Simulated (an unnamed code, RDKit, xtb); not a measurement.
# C5H9FO: which of the isomers drawn lies lowest?, part 2 of 2

Which of a sample of isomers of C5H9FO is the most stable in the gas at 298.15 K, and what are its properties? The sample is small against all isomers, and the most stable one of this formula need not be in it.

xtb, the unnamed code and PySCF; isolated molecules. Earlier steps stand in the parts before.

### 10 c001a at MP2/def2-TZVPP

Input file input.yaml:

```yaml
crystal:
  periodic: [false, false, false]
  atoms:
    - {symbol: C, position_ang: [-0.671248, -0.511545, 0.705000]}
    - {symbol: C, position_ang: [0.193748, 0.575043, 0.040003]}
    - {symbol: C, position_ang: [1.214550, -0.049847, -0.911773]}
    - {symbol: C, position_ang: [-0.708315, 1.575918, -0.705423]}
    - {symbol: C, position_ang: [0.937659, 1.323036, 1.127160]}
    - {symbol: F, position_ang: [0.069238, 1.898436, 2.003789]}
    - {symbol: O, position_ang: [2.108055, 1.450935, 1.283584]}
    - {symbol: H, position_ang: [-1.401510, -0.070360, 1.398789]}
    - {symbol: H, position_ang: [-1.220067, -1.067139, -0.071766]}
    - {symbol: H, position_ang: [-0.050451, -1.230642, 1.262702]}
    - {symbol: H, position_ang: [1.849542, 0.720697, -1.373891]}
    - {symbol: H, position_ang: [0.692563, -0.598382, -1.711116]}
    - {symbol: H, position_ang: [1.874850, -0.751342, -0.380320]}
    - {symbol: H, position_ang: [-1.258436, 1.048967, -1.501002]}
    - {symbol: H, position_ang: [-0.114419, 2.375904, -1.175337]}
    - {symbol: H, position_ang: [-1.438265, 2.037892, -0.024960]}
basis:
  gaussian:
    orbitals: def2-TZVPP
correlation:
  method: mp2
  frozen_orbitals: {H: 0, F: 1, O: 1, C: 1}
```

The run is started by

```sh
dft run input.yaml --threads 4 --pin off --max-ram 7830MiB --events-out events.jsonl --progress --plain --runs-dir runs
```

Standard output:

```text
Warning: RAYON_NUM_THREADS=4 ignored (pool sized by the plan → 4); use --threads N
Functional definition: HF
  name "HF"
  exchange = exact_x
  correlation = 0
2059 factors; integrals over basis functions are off by at most 9.3e-4 eV
mean field evaluation 1: about -10036.1342 eV, gradient 5.1e1 eV
mean field evaluation 2: about -10036.4431 eV, gradient 5.1e1 eV
mean field evaluation 4: about -10042.2516 eV, gradient 6.4e0 eV
mean field evaluation 8: about -10042.3793 eV, gradient 5.5e-1 eV
mean field evaluation 16: about -10042.3814 eV, gradient 2.7e-6 eV
mean field -10042.38137959 eV, -369.0507087293 hartree, gradient 2.7e-6 eV, S^2 0.000000; 0 other end points of the search recorded, 0 dependent functions left out
7 core orbitals not correlated: weight in the atoms' cores, before any rotation towards them, 1.000 or more for the frozen orbitals, at most 0.000 for the correlated occupied ones
reference -10042.38137959 eV, -369.0507087293 hartree; 21, 21 occupied and 315, 315 virtual orbitals, 2059 factors
second order -36.33250772 eV of doubles, -0.00000000 eV of singles
Total energy: -10078.71388731 eV, -370.3859037610 hartree
```

Run time: 9.6 s. Hardware: 4 threads of Arm Neoverse V1, shared host; peak memory 1.3 GiB.

### 11 c563a at CCSD(T)/def2-SVP

Input file input.yaml:

```yaml
crystal:
  periodic: [false, false, false]
  atoms:
    - {symbol: C, position_ang: [-2.261998, -0.015499, 0.617162]}
    - {symbol: C, position_ang: [-1.151405, 0.418342, -0.316622]}
    - {symbol: C, position_ang: [1.041371, -0.392014, -0.460832]}
    - {symbol: C, position_ang: [1.109739, 1.132795, -0.438240]}
    - {symbol: C, position_ang: [-0.194587, 1.462138, 0.262954]}
    - {symbol: F, position_ang: [-0.028588, 1.249275, 1.630518]}
    - {symbol: O, position_ang: [-0.331410, -0.702395, -0.665810]}
    - {symbol: H, position_ang: [-1.838240, -0.398600, 1.555720]}
    - {symbol: H, position_ang: [-2.931908, 0.827614, 0.849119]}
    - {symbol: H, position_ang: [-2.854100, -0.811850, 0.143797]}
    - {symbol: H, position_ang: [-1.587797, 0.840399, -1.246794]}
    - {symbol: H, position_ang: [1.392531, -0.807780, 0.504306]}
    - {symbol: H, position_ang: [1.634598, -0.847434, -1.270180]}
    - {symbol: H, position_ang: [1.979967, 1.543289, 0.094745]}
    - {symbol: H, position_ang: [1.090481, 1.543746, -1.461279]}
    - {symbol: H, position_ang: [-0.548230, 2.498449, 0.127286]}
basis:
  gaussian: {orbitals: def2-SVP}
correlation: {method: ccsd_t, frozen_orbitals: {H: 0, F: 1, O: 1, C: 1}}
```

The run is started by

```sh
dft run input.yaml --threads 4 --pin off --max-ram 7830MiB --events-out events.jsonl --progress --plain --runs-dir runs
```

Standard output, cut to the lines that bear on the results:

```text
Warning: RAYON_NUM_THREADS=4 ignored (pool sized by the plan → 4); use --threads N
[... 2 set-up lines as earlier in the session ...]
[...]
1456 factors; integrals over basis functions are off by at most 1.5e-3 eV
[...]
mean field -10029.84402175 eV, -368.5899693267 hartree, gradient 2.1e-6 eV, S^2 0.000000; 0 other end points of the search recorded, 0 dependent functions left out
7 core orbitals not correlated: weight in the atoms' cores, before any rotation towards them, 1.000 or more for the frozen orbitals, at most 0.000 for the correlated occupied ones
reference -10029.84402175 eV, -368.5899693267 hartree; 21, 21 occupied and 115, 115 virtual orbitals, 1456 factors
second order -28.84854568 eV of doubles, -0.00000000 eV of singles
cycle   1  -29.73251897 eV  change   -8.8e-1 eV  update   1.1e-1
[...]
cycle   9  -30.59206856 eV  change   -4.1e-6 eV  update   1.8e-5
perturbative correction -0.86712188 eV, -0.0318661415 hartree
Total energy: -10061.30321219 eV, -369.7460732518 hartree
```

Wall time 35 s (4 threads of Arm Neoverse V1, shared host); peak memory 1.3 GiB.

### 12 Free energies and the winner

Energies in kcal/mol from c001a; G adds the thermal terms to the CCSD(T)/def2-SVP + MP2/def2-TZVPP - MP2/def2-SVP energy. The columns left of the relaxed level are at the tight-binding geometries.

```
label               SMILES     spin  GFN2-xTB  HF/STO-3G  r2SCAN-D4/def2-SVP  r2SCAN-D4/def2-SVP, relaxed  HF/def2-SVP  MP2/def2-SVP  CCSD(T)/def2-SVP + MP2/def2-TZVPP - MP2/def2-SVP     G  share at equilibrium     T1
c001a       CC(C)(C)C(=O)F  singlet       0.0        0.0                 0.0                          0.0          0.0           0.0                                               0.0   0.0               100.0 %  0.012
c563a  C[C@@H]1OCC[C@@H]1F  singlet       1.9      -13.8                24.1                         22.6         20.6          27.6                                              21.3  23.8               < 0.1 %  0.010
c828b             O=CCCCCF  singlet      19.4       20.6                25.9                         25.2         20.8          26.8                                              23.8  23.8               < 0.1 %  0.012
```

Lowest found: c001a, `CC(C)(C)C(=O)F`, a singlet. Bond lengths: C1–C2 1.540 Å, C2–C3 1.529 Å, C2–C4 1.540 Å, C2–C5 1.515 Å, C5–F6 1.362 Å, C5–O7 1.188 Å, C1–H8 1.100 Å, C1–H9 1.101 Å, C1–H10 1.102 Å, C3–H11 1.100 Å, C3–H12 1.101 Å, C3–H13 1.100 Å, C4–H14 1.101 Å, C4–H15 1.102 Å, C4–H16 1.100 Å. Some angles: C1–C2–C3 110.8°, C1–C2–C4 109.8°, C1–C2–C5 108.3°, C3–C2–C4 110.8°, C3–C2–C5 108.7°, C4–C2–C5 108.3°, C2–C5–F6 110.9°, C2–C5–O7 129.2°, F6–C5–O7 119.9°, C2–C1–H8 111.2°.

```xyz
16

C    -0.6712   -0.5115    0.7050
C     0.1937    0.5750    0.0400
C     1.2146   -0.0498   -0.9118
C    -0.7083    1.5759   -0.7054
C     0.9377    1.3230    1.1272
F     0.0692    1.8984    2.0038
O     2.1081    1.4509    1.2836
H    -1.4015   -0.0704    1.3988
H    -1.2201   -1.0671   -0.0718
H    -0.0505   -1.2306    1.2627
H     1.8495    0.7207   -1.3739
H     0.6926   -0.5984   -1.7111
H     1.8748   -0.7513   -0.3803
H    -1.2584    1.0490   -1.5010
H    -0.1144    2.3759   -1.1753
H    -1.4383    2.0379   -0.0250
```

### 13 What came out

The summary covers parts 1 to 2.

```
                                 quantity                                                                     value
                   lowest structure found                                                   CC(C)(C)C(=O)F, singlet
                            next finalist                   C[C@@H]1OCC[C@@H]1F, singlet, 23.8 kcal/mol higher in G
share at equilibrium, among the finalists                                                                   100.0 %
                                   funnel  44 starts, 44 minima at GFN2-xTB, 18 screening runs, 3 relaxed, 3 ranked
```

`CC(C)(C)C(=O)F` comes out lowest. The margin of 23.8 kcal/mol over the next finalist is beyond the usual error of the last level; it says nothing of structures that weren't ranked. GFN2-xTB, r2SCAN-D4/def2-SVP, r2SCAN-D4/def2-SVP, relaxed, HF/def2-SVP and MP2/def2-SVP already put its bonding pattern lowest among the structures in one piece; HF/STO-3G favours the singlet C[C@@H]1OCC[C@@H]1F. 24 minima inside the window were never screened. The search is not exhaustive (a finite list of starts, one conformer a finalist), so a lower isomer can't be ruled out. Only 14 drawn patterns were tried, so whole families of isomers are missing, and the result ranks this sample alone.
